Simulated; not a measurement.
# H started in the widest void in zincblende BeTe, 65 atoms, charge −1

Aim: the barrier for an atom's jump, from a relaxed start and a climbing-image band; single points by other levels frame it (PBEsol and HSE06).

Program: unnamed code, PAW, plane waves. These are calculated values, not measurements.

## Step 1: The starting cell

65 atoms (32 Be, 32 Te, 1 H); a = 11.209 Å, b = 11.209 Å, c = 11.209 Å, α = 90.00°, β = 90.00°, γ = 90.00°. All atoms were shaken off their sites by about 0.02 Å along each axis. Defect site 1: (0.375, 0.375, 0.375).

Plan of the steps: (2) PBEsol relaxation at the single k point (¼, ¼, ¼), on 1 × NVIDIA GB200 with 8 threads of Arm Neoverse-V2; (3) HSE06 single point at the single k point (¼, ¼, ¼), on 1 × NVIDIA GB200 with 8 threads of Arm Neoverse-V2; (4) PBEsol band at the single k point (¼, ¼, ¼), on 1 × NVIDIA GB200 with 8 threads of Arm Neoverse-V2; (5) HSE06 single point at the single k point (¼, ¼, ¼), on 1 × NVIDIA GB200 with 8 threads of Arm Neoverse-V2.

## Step 2: PBEsol relaxation in the fixed cell

File in.yaml:

```yaml
crystal:
  lattice:
    - [11.209443, 0.000000, 0.000000]
    - [0.000000, 11.209443, 0.000000]
    - [0.000000, 0.000000, 11.209443]
  atoms:
    - { symbol: Be, position: [0.000233, 0.001128, 0.999303] }
    - { symbol: Be, position: [0.000180, 0.998213, 0.499464] }
    - { symbol: Be, position: [0.001956, 0.500368, 0.001556] }
    - { symbol: Be, position: [0.999369, 0.499964, 0.500861] }
    - { symbol: Be, position: [0.502396, 0.001461, 0.002129] }
    - { symbol: Be, position: [0.501101, 0.000549, 0.497656] }
    - { symbol: Be, position: [0.499833, 0.496929, 0.997237] }
    - { symbol: Be, position: [0.499020, 0.500682, 0.499677] }
    - { symbol: Be, position: [0.247572, 0.251872, 0.996336] }
    - { symbol: Be, position: [0.249403, 0.248138, 0.498771] }
    - { symbol: Be, position: [0.246330, 0.749731, 0.001292] }
    - { symbol: Be, position: [0.249904, 0.747492, 0.502101] }
    - { symbol: Be, position: [0.751824, 0.247959, 0.000116] }
    - { symbol: Be, position: [0.748658, 0.250111, 0.500187] }
    - { symbol: Be, position: [0.751669, 0.752223, 0.000776] }
    - { symbol: Be, position: [0.750463, 0.749297, 0.502362] }
    - { symbol: Be, position: [0.254349, 0.000449, 0.249840] }
    - { symbol: Be, position: [0.250414, 0.000490, 0.748356] }
    - { symbol: Be, position: [0.247573, 0.498432, 0.250804] }
    - { symbol: Be, position: [0.252489, 0.498039, 0.747609] }
    - { symbol: Be, position: [0.749236, 0.002453, 0.248193] }
    - { symbol: Be, position: [0.751372, 0.993895, 0.751430] }
    - { symbol: Be, position: [0.750951, 0.502001, 0.251959] }
    - { symbol: Be, position: [0.748436, 0.499787, 0.752261] }
    - { symbol: Be, position: [0.999949, 0.250499, 0.251225] }
    - { symbol: Be, position: [0.997808, 0.250169, 0.753489] }
    - { symbol: Be, position: [0.994626, 0.747790, 0.248890] }
    - { symbol: Be, position: [0.000704, 0.750056, 0.750679] }
    - { symbol: Be, position: [0.497696, 0.253059, 0.252712] }
    - { symbol: Be, position: [0.501424, 0.247463, 0.748452] }
    - { symbol: Be, position: [0.500666, 0.750388, 0.248077] }
    - { symbol: Be, position: [0.497657, 0.751091, 0.751915] }
    - { symbol: Te, position: [0.127074, 0.124526, 0.125696] }
    - { symbol: Te, position: [0.125244, 0.124432, 0.626466] }
    - { symbol: Te, position: [0.123829, 0.626419, 0.128006] }
    - { symbol: Te, position: [0.124161, 0.623617, 0.623455] }
    - { symbol: Te, position: [0.627408, 0.124408, 0.123844] }
    - { symbol: Te, position: [0.625206, 0.128677, 0.626594] }
    - { symbol: Te, position: [0.624322, 0.624597, 0.123266] }
    - { symbol: Te, position: [0.623761, 0.624939, 0.627710] }
    - { symbol: Te, position: [0.376150, 0.373629, 0.126522] }
    - { symbol: Te, position: [0.374640, 0.375217, 0.625312] }
    - { symbol: Te, position: [0.378266, 0.874668, 0.126375] }
    - { symbol: Te, position: [0.372771, 0.874784, 0.626184] }
    - { symbol: Te, position: [0.874456, 0.375676, 0.122201] }
    - { symbol: Te, position: [0.875847, 0.374747, 0.622776] }
    - { symbol: Te, position: [0.876320, 0.874940, 0.124827] }
    - { symbol: Te, position: [0.871756, 0.874580, 0.626804] }
    - { symbol: Te, position: [0.371569, 0.124323, 0.376808] }
    - { symbol: Te, position: [0.376696, 0.124699, 0.876658] }
    - { symbol: Te, position: [0.376998, 0.627182, 0.374887] }
    - { symbol: Te, position: [0.379308, 0.623055, 0.876307] }
    - { symbol: Te, position: [0.875608, 0.128149, 0.374065] }
    - { symbol: Te, position: [0.875310, 0.123802, 0.873716] }
    - { symbol: Te, position: [0.873914, 0.627206, 0.374511] }
    - { symbol: Te, position: [0.879440, 0.626054, 0.874556] }
    - { symbol: Te, position: [0.126543, 0.374281, 0.377768] }
    - { symbol: Te, position: [0.123943, 0.375276, 0.876263] }
    - { symbol: Te, position: [0.125165, 0.876980, 0.376446] }
    - { symbol: Te, position: [0.125976, 0.873738, 0.871967] }
    - { symbol: Te, position: [0.622470, 0.370933, 0.374218] }
    - { symbol: Te, position: [0.626636, 0.374342, 0.875545] }
    - { symbol: Te, position: [0.623137, 0.878160, 0.371674] }
    - { symbol: Te, position: [0.625915, 0.874088, 0.876707] }
    - { symbol: H, position: [0.375564, 0.375481, 0.373894] }
  symmetry: { detect: false }
kpoints:
  mp_grid: { grid: [1, 1, 1], shift: [0.25, 0.25, 0.25] }
hamiltonian:
  xc: pbesol
total_charge: -1
scf:
  occupations: { method: fermi_dirac, width: 0.01 }
relax:
  f_tol: 0.03
  max_steps: 80
  escape_saddle: false
  adjacent_minimum: "off"
output:
  forces: true
  eigenvalues: true
  populations: true
  charged_corrections: { epsilon: 9 }
```

Started as:

```console
$ dft run in.yaml --threads 8 --pin off --max-ram 118750MiB --runs-dir r --events-out ev --progress --plain --backend cuda --devices 0, --max-vram 170GiB
```

Only the run's report was kept, not its log:

```tsv
item	value
plane waves	27609
k points	1
bands	354
electrons	578
SCF iterations of the last step	5
free energy (eV)	-223768.1786
E at zero smearing (eV)	-223768.1786
Fermi energy (eV)	8.590
largest force (eV/Å)	0.039 on atom 49
monopole term (eV)	0.202
```

Run time: 7.2 s. Hardware: 1 × NVIDIA GB200 with 8 threads of Arm Neoverse-V2, shared host; peak host memory 1.9 GiB.

The walk:

```tsv
accepted step	energy change (eV)	largest force component (eV/Å)	SCF cycles
1	0.000	0.669	6
2	-0.467	0.517	5
3	-0.656	0.273	5
4	-0.704	0.337	4
5	-0.754	0.394	4
6	-0.918	0.405	5
7	-1.032	0.818	4
8	-1.231	0.237	4
9	-1.251	0.068	5
10	-1.257	0.039	6
11	-1.258	0.025	5
```

Largest shifts, less the median shift:

```tsv
atom	shift (Å)	dx	dy	dz
Be29	0.994	-0.574	0.571	0.577
Te61	0.141	0.114	0.073	0.038
Te41	0.114	-0.043	0.066	-0.083
Te37	0.087	-0.049	0.047	0.055
Te49	0.069	0.007	-0.060	0.033
Be27	0.064	0.056	0.031	0.008
Be22	0.063	-0.008	0.061	-0.015
Te63	0.061	0.043	-0.031	0.029
```

Neighbours of the placed atom H65, before and after:

```tsv
atom	before (Å)	after (Å)	own shift (Å)
Be29	2.367	1.391	0.981
Be8	2.423	2.365	0.071
Be10	2.449	2.405	0.031
Be19	2.421	2.405	0.048
Te57	2.792	2.816	0.046
Te42	2.818	2.826	0.032
Te51	2.821	2.829	0.020
Te49	2.816	2.874	0.074
```

Top filled level 7.436 eV, lowest empty level 9.747 eV: 2.31 eV apart at the single k point (¼, ¼, ¼).

## Step 3: HSE06 single point

File in.yaml:

```yaml
crystal:
  lattice:
    - [11.209443, 0.000000, 0.000000]
    - [0.000000, 11.209443, 0.000000]
    - [0.000000, 0.000000, 11.209443]
  atoms:
    - { symbol: Be, position: [0.001102, 0.998895, 0.999163] }
    - { symbol: Be, position: [0.000992, 0.999461, 0.499554] }
    - { symbol: Be, position: [0.001036, 0.499265, 0.999742] }
    - { symbol: Be, position: [0.999574, 0.498587, 0.498851] }
    - { symbol: Be, position: [0.506392, 0.001473, 0.001750] }
    - { symbol: Be, position: [0.501841, 0.997028, 0.499782] }
    - { symbol: Be, position: [0.501877, 0.499506, 0.997261] }
    - { symbol: Be, position: [0.498510, 0.495622, 0.495897] }
    - { symbol: Be, position: [0.250741, 0.248488, 0.998168] }
    - { symbol: Be, position: [0.251669, 0.249749, 0.498394] }
    - { symbol: Be, position: [0.250923, 0.749194, 0.000027] }
    - { symbol: Be, position: [0.251105, 0.749807, 0.498787] }
    - { symbol: Be, position: [0.748893, 0.243872, 0.001257] }
    - { symbol: Be, position: [0.752402, 0.247520, 0.499463] }
    - { symbol: Be, position: [0.751115, 0.749039, 0.998766] }
    - { symbol: Be, position: [0.749724, 0.748334, 0.499297] }
    - { symbol: Be, position: [0.250781, 0.997958, 0.248795] }
    - { symbol: Be, position: [0.250932, 0.999754, 0.749463] }
    - { symbol: Be, position: [0.251768, 0.497998, 0.250113] }
    - { symbol: Be, position: [0.251099, 0.498511, 0.750044] }
    - { symbol: Be, position: [0.748883, 0.000996, 0.244163] }
    - { symbol: Be, position: [0.751124, 0.998488, 0.749314] }
    - { symbol: Be, position: [0.752455, 0.499178, 0.247816] }
    - { symbol: Be, position: [0.749684, 0.499008, 0.748601] }
    - { symbol: Be, position: [0.999634, 0.249347, 0.249656] }
    - { symbol: Be, position: [0.000061, 0.248572, 0.750019] }
    - { symbol: Be, position: [0.000109, 0.749717, 0.248832] }
    - { symbol: Be, position: [0.000931, 0.748796, 0.749026] }
    - { symbol: Be, position: [0.447024, 0.303169, 0.303442] }
    - { symbol: Be, position: [0.500546, 0.248898, 0.750747] }
    - { symbol: Be, position: [0.500619, 0.750520, 0.249166] }
    - { symbol: Be, position: [0.501490, 0.749164, 0.749392] }
    - { symbol: Te, position: [0.126234, 0.124620, 0.124880] }
    - { symbol: Te, position: [0.125081, 0.125008, 0.625932] }
    - { symbol: Te, position: [0.125127, 0.625616, 0.125284] }
    - { symbol: Te, position: [0.126239, 0.623900, 0.624134] }
    - { symbol: Te, position: [0.623551, 0.127777, 0.128039] }
    - { symbol: Te, position: [0.626038, 0.124078, 0.624769] }
    - { symbol: Te, position: [0.626041, 0.624486, 0.124346] }
    - { symbol: Te, position: [0.624242, 0.623963, 0.624211] }
    - { symbol: Te, position: [0.372794, 0.378667, 0.118386] }
    - { symbol: Te, position: [0.375728, 0.373324, 0.627126] }
    - { symbol: Te, position: [0.377154, 0.875196, 0.123295] }
    - { symbol: Te, position: [0.376198, 0.873980, 0.625306] }
    - { symbol: Te, position: [0.876006, 0.373452, 0.122894] }
    - { symbol: Te, position: [0.875940, 0.374001, 0.625090] }
    - { symbol: Te, position: [0.876367, 0.874115, 0.123996] }
    - { symbol: Te, position: [0.876041, 0.873737, 0.624046] }
    - { symbol: Te, position: [0.372687, 0.118168, 0.379037] }
    - { symbol: Te, position: [0.377141, 0.123012, 0.875465] }
    - { symbol: Te, position: [0.375846, 0.626937, 0.373602] }
    - { symbol: Te, position: [0.376234, 0.625058, 0.874226] }
    - { symbol: Te, position: [0.875965, 0.122650, 0.373741] }
    - { symbol: Te, position: [0.876365, 0.123709, 0.874397] }
    - { symbol: Te, position: [0.875971, 0.624866, 0.374281] }
    - { symbol: Te, position: [0.876044, 0.623775, 0.874004] }
    - { symbol: Te, position: [0.123778, 0.374324, 0.374735] }
    - { symbol: Te, position: [0.125413, 0.374179, 0.874505] }
    - { symbol: Te, position: [0.125426, 0.874271, 0.374474] }
    - { symbol: Te, position: [0.126472, 0.874096, 0.874351] }
    - { symbol: Te, position: [0.633133, 0.376629, 0.376898] }
    - { symbol: Te, position: [0.627494, 0.373258, 0.874801] }
    - { symbol: Te, position: [0.627499, 0.874561, 0.373559] }
    - { symbol: Te, position: [0.626363, 0.873917, 0.874191] }
    - { symbol: H, position: [0.375015, 0.374542, 0.374994] }
  symmetry: { detect: false }
kpoints:
  mp_grid: { grid: [1, 1, 1], shift: [0.25, 0.25, 0.25] }
hamiltonian:
  xc: hse06
total_charge: -1
scf:
  occupations: { method: fermi_dirac, width: 0.01 }
output:
  forces: true
  eigenvalues: true
  populations: true
  charged_corrections: { epsilon: 9 }
  eigenstates: { kpoints: [[0.25, 0.25, 0.25]], e_range: [-6.0, 6.0], localisation: true }
```

Started as:

```console
$ dft run in.yaml --threads 8 --pin off --max-ram 118750MiB --runs-dir r --events-out ev --progress --plain --backend cuda --devices 0, --max-vram 170GiB
```

The program printed:

```text
Pseudopotentials: kind: paw
Functional definition: HSE06
  parameter a = 0.25
  parameter omega = 0.11/bohr
  exchange = pbe_x - a*pbe_x_sr(omega) + a*exact_x_sr(omega)
  correlation = pbe_c
Crystal: 65 atoms, lattice volume = 1408.485 Å³
Basis set: ecut = 420 eV, 27609 PW (Γ), exchange–correlation on 150×150×150 points (8 copies of the dense FFT grid, shifted against one another)
Bands: 354, of which v1, the nominal top of the filled ones, is band 289 counted from 1 (288 counted from 0)
Symmetry: 1 space group operations
k-points: 1
Non-local potential: Be, projectors of the file, l = 0: 2, l = 1: 2, l = 2: 1
Non-local potential: Te, projectors of the file, l = 0: 2, l = 1: 2, l = 2: 2, l = 3: 2
Non-local potential: H, projectors of the file, l = 0: 2, l = 1: 1
PAW form: soft (Blöchl's): semilocal exchange-correlation on the pseudo side does not see the compensation charge
PAW frozen core: Be, regenerated for the run's functional, and the local potential with it (the file was generated under x = pbe(κ = 0.804, μ = 0.2195149727645171), c = pbe(β = 0.06672455060314922))
PAW frozen core: Te, regenerated for the run's functional, and the local potential with it (the file was generated under x = pbe(κ = 0.804, μ = 0.2195149727645171), c = pbe(β = 0.06672455060314922))
PAW one-centre angular grid: Be, 110 points (default); XC on 64 Gauss nodes
PAW one-centre angular grid: Te, 590 points (default); XC on 64 Gauss nodes
PAW one-centre angular grid: H, 110 points (default); XC on 64 Gauss nodes
Initial density: superposition of atomic densities (neutral atoms scaled as one to the charged cell's electrons: chi_scale 0, normalization atom), corrected by the library's trained network
Initial wavefunctions: pseudopotential atomic-orbital guess
Functional: x = pbe(κ = 0.804, μ = 0.2195149727645171), c = pbe(β = 0.06672455060314922), warm-up for x = pbe(κ = 0.804, μ = 0.2195149727645171) + 0.25 (exact − pbe) at short range (hse, ω = 0.20786987370883472 Å⁻¹), c = pbe(β = 0.06672455060314922); HSE06 as pw.x's `hse` composes it (authors' and Libxc's form: `xc: wpbeh`)
SCF iter   1: F=—  HF=-226356.164027 eV  |F-HF|=—  |Δ(HF+E_count)|=         —  Δρ=3.81e-3  dr2=3.41e-1  ethr=1.77e-3  ⟨swp⟩=13.0  Hψ=1745  notcnv=0
preconditioner: auto → none  [insulator: Δε(μ)=2.404 eV  Ē_g=8.952 eV  σ=0.010 eV  W_gap=1.00  n_scr=304 (ndim 8)  ℏωp=15.9 eV  f_vac=0.009  D(μ)=0.00/eV (n_scr^D=0)]
SCF iter   2: F=—  HF=-226356.068902 eV  |F-HF|=—  |Δ(HF+E_count)|=   9.51e-2  Δρ=1.26e-3  dr2=9.31e-2  ethr=5.91e-5  ⟨swp⟩=10.0  Hψ=1086  notcnv=0  defer=10
SCF iter   3: F=—  HF=-226356.063402 eV  |F-HF|=—  |Δ(HF+E_count)|=   5.50e-3  Δρ=8.80e-4  dr2=6.28e-2  ethr=1.61e-5  ⟨swp⟩=9.0  Hψ=1081  notcnv=0  defer=7
[... 5 lines left out ...]
SCF 1 stopped early in 6 iterations: F = -226356.051591 eV  dr2 = 8.49e-5
Initial density: handed on by an earlier stage of this run
Initial wavefunctions: those handed on with the density
Functional: x = pbe(κ = 0.804, μ = 0.2195149727645171) + 0.25 (exact − pbe) at short range (hse, ω = 0.20786987370883472 Å⁻¹), c = pbe(β = 0.06672455060314922); HSE06 as pw.x's `hse` composes it (authors' and Libxc's form: `xc: wpbeh`)
[... 1 line left out ...]
Frozen-core exchange: fock
[... 8 lines left out ...]
SCF 2 stopped early in 7 iterations: F = -226508.042213 eV  dr2 = 2.85e-5
  Residual-converged pass: ⟨swp⟩=5.0  Hψ=1064  notcnv=0  max |occ|·‖R‖ = 6.5e-6 eV (tolerance 6.7e-6 eV)  dr2=2.97e-5  dr2_onsite=2.52e-7  max |Δocc| = 0.0e0
[... from here the SCF cycle lines were not kept, up to the last twenty ...]
hybrid outer 1: dexx = +9.321e-2 eV, tail = 9.01e-4 eV
[... 5 lines left out ...]
SCF iter   5: F=—  HF=-226508.041719 eV  |F-HF|=—  |Δ(HF+E_count)|=   1.63e-6  Δρ=1.33e-6  dr2=1.10e-7  ethr=4.67e-10  ⟨swp⟩=5.0  Hψ=766  notcnv=0
SCF iter   6: F=—  HF=-226508.041720 eV  |F-HF|=—  |Δ(HF+E_count)|=   5.81e-8  Δρ=7.65e-7  dr2=3.42e-8  ethr=1.72e-11  ⟨swp⟩=9.0  Hψ=1065  notcnv=0  defer=7
[... 52 lines left out ...]
  atom  22  Be    -0.00059334     0.00469877     0.00012458
  atom  23  Be    -0.00905358    -0.00421443     0.00322441
  atom  24  Be    -0.00121001     0.00127338     0.00001082
  atom  25  Be     0.00244628     0.00539937     0.00361699
  atom  26  Be     0.00694517     0.00257164    -0.00363403
  atom  27  Be     0.00732856    -0.00058110     0.00257676
  atom  28  Be     0.00484258    -0.00321851    -0.00004868
  atom  29  Be    -0.12546033     0.12077950     0.12305301
  atom  30  Be     0.00252826     0.00513684     0.00157601
  atom  31  Be     0.00188313     0.00121615     0.00357372
  atom  32  Be     0.00427176    -0.00318631    -0.00234809
  atom  33  Te    -0.00459607    -0.01117437    -0.00928955
  atom  34  Te    -0.00885057    -0.00619323    -0.00269355
  atom  35  Te    -0.00656568    -0.00518108    -0.00245676
  atom  36  Te    -0.00015228    -0.00529404    -0.00290862
  atom  37  Te     0.03872070    -0.05509822    -0.05347568
  atom  38  Te     0.00519357    -0.01087260    -0.00227721
  atom  39  Te     0.00785715    -0.00303956    -0.00985985
  atom  40  Te     0.00305015     0.00901542     0.01112546
  atom  41  Te    -0.00174275    -0.01793561    -0.01817797
  atom  42  Te    -0.00158955     0.01576198     0.00865443
  atom  43  Te    -0.00830168    -0.00361544     0.01058934
  atom  44  Te    -0.00265042    -0.00819559     0.00308922
  atom  45  Te    -0.00047927     0.00194918     0.01351571
  atom  46  Te     0.00457848    -0.00377446     0.00590530
  atom  47  Te    -0.00369728     0.00022842    -0.00448238
  atom  48  Te    -0.00271318    -0.00302433    -0.00172295
  atom  49  Te     0.00697985    -0.02185529    -0.02266261
  atom  50  Te    -0.00733824     0.00972397    -0.00535429
  atom  51  Te    -0.01078699     0.00098627     0.01525749
  atom  52  Te    -0.00587564     0.00065279    -0.00811807
  atom  53  Te     0.00106062     0.00935110     0.00157861
  atom  54  Te    -0.00450938    -0.00420891    -0.00039339
  atom  55  Te     0.00439042     0.00126898    -0.00538089
  atom  56  Te    -0.00149911    -0.00241202    -0.00393579
  atom  57  Te    -0.02016685     0.00774072    -0.00333074
  atom  58  Te    -0.00847957    -0.00005158    -0.00704263
  atom  59  Te    -0.00988806    -0.00842035    -0.00359746
  atom  60  Te    -0.00148545    -0.00251844    -0.00078214
  atom  61  Te     0.00676239    -0.00067189    -0.00036343
  atom  62  Te    -0.01690765     0.00253840    -0.00259673
  atom  63  Te    -0.01603064    -0.00220888     0.00230839
  atom  64  Te     0.00333861    -0.00235318    -0.00327465
  atom  65  H      0.14139864    -0.12296498    -0.13072086
  max |Σ_I F_I| component: 3.07e-4 eV/Å
--- Charged-cell corrections in eV (Makov–Payne, q = -1.000 e, ε = 9.000) ---
  F (periodic)     = -226508.041720  (uncorrected; the corrections below are reported, never added to it)
  E_corr1          = +0.202488  (monopole, q²α_M/2εL)
  F Makov-Payne    = -226507.839231  (F + E_corr1; no measured alignment; for a localised charge, not one spread in a band: unchecked)
--- Band table (eV) ---
[... 1 line left out ...]
--- Löwdin populations: 65 sites ---
  site symbol       q [e]
     0     Be      0.6945
     1     Be      0.6953
     2     Be      0.6953
     3     Be      0.6939
     4     Be      0.6962
     5     Be      0.6915
     6     Be      0.6915
     7     Be      0.6895
     8     Be      0.6906
     9     Be      0.6921
    10     Be      0.6947
    11     Be      0.6935
    12     Be      0.6947
    13     Be      0.6904
    14     Be      0.6943
    15     Be      0.6945
    16     Be      0.6906
    17     Be      0.6947
    18     Be      0.6922
    19     Be      0.6936
    20     Be      0.6947
    21     Be      0.6943
    22     Be      0.6905
    23     Be      0.6945
    24     Be      0.6930
    25     Be      0.6937
    26     Be      0.6937
    27     Be      0.6948
    28     Be      0.6483
    29     Be      0.6930
    30     Be      0.6929
    31     Be      0.6946
    32     Te     16.9297
    33     Te     16.9354
    34     Te     16.9355
    35     Te     16.9325
    36     Te     16.9836
    37     Te     16.9293
    38     Te     16.9293
    39     Te     16.9361
    40     Te     16.9317
    41     Te     16.9143
    42     Te     16.9311
    43     Te     16.9313
    44     Te     16.9313
    45     Te     16.9315
    46     Te     16.9278
    47     Te     16.9331
    48     Te     16.9316
    49     Te     16.9311
    50     Te     16.9146
    51     Te     16.9313
    52     Te     16.9313
    53     Te     16.9278
    54     Te     16.9314
    55     Te     16.9332
    56     Te     16.9109
    57     Te     16.9313
    58     Te     16.9313
    59     Te     16.9329
    60     Te     16.9345
    61     Te     16.9312
    62     Te     16.9312
    63     Te     16.9295
    64      H      1.6919
  spilling = 0.021380 (of n_electrons = 578.000000)
```

Run time: 22 s. Hardware: 1 × NVIDIA GB200 with 8 threads of Arm Neoverse-V2, shared host; peak host memory 4.2 GiB.

Top filled level 7.062 eV, lowest empty level 10.187 eV: 3.12 eV apart at the single k point (¼, ¼, ¼).

The states next to the gap (eigenstates.tsv), from the top filled level:

```tsv
level (eV)	spin	filling	atoms sharing it	main element	its share	largest atom
-0.36	both	2.00	18.4	Te	0.51	H65 (0.19)
-0.19	both	2.00	55.1	Te	0.69	–
0.00	both	2.00	14.6	Te	0.72	Te37 (0.23)
3.12	both	0.00	58.3	Be	0.61	–
3.14	both	0.00	58.7	Be	0.61	–
3.26	both	0.00	56.6	Be	0.60	–
3.58	both	0.00	60.0	Be	0.62	–
3.58	both	0.00	58.7	Be	0.62	–
```


[end of part 1 of 2]
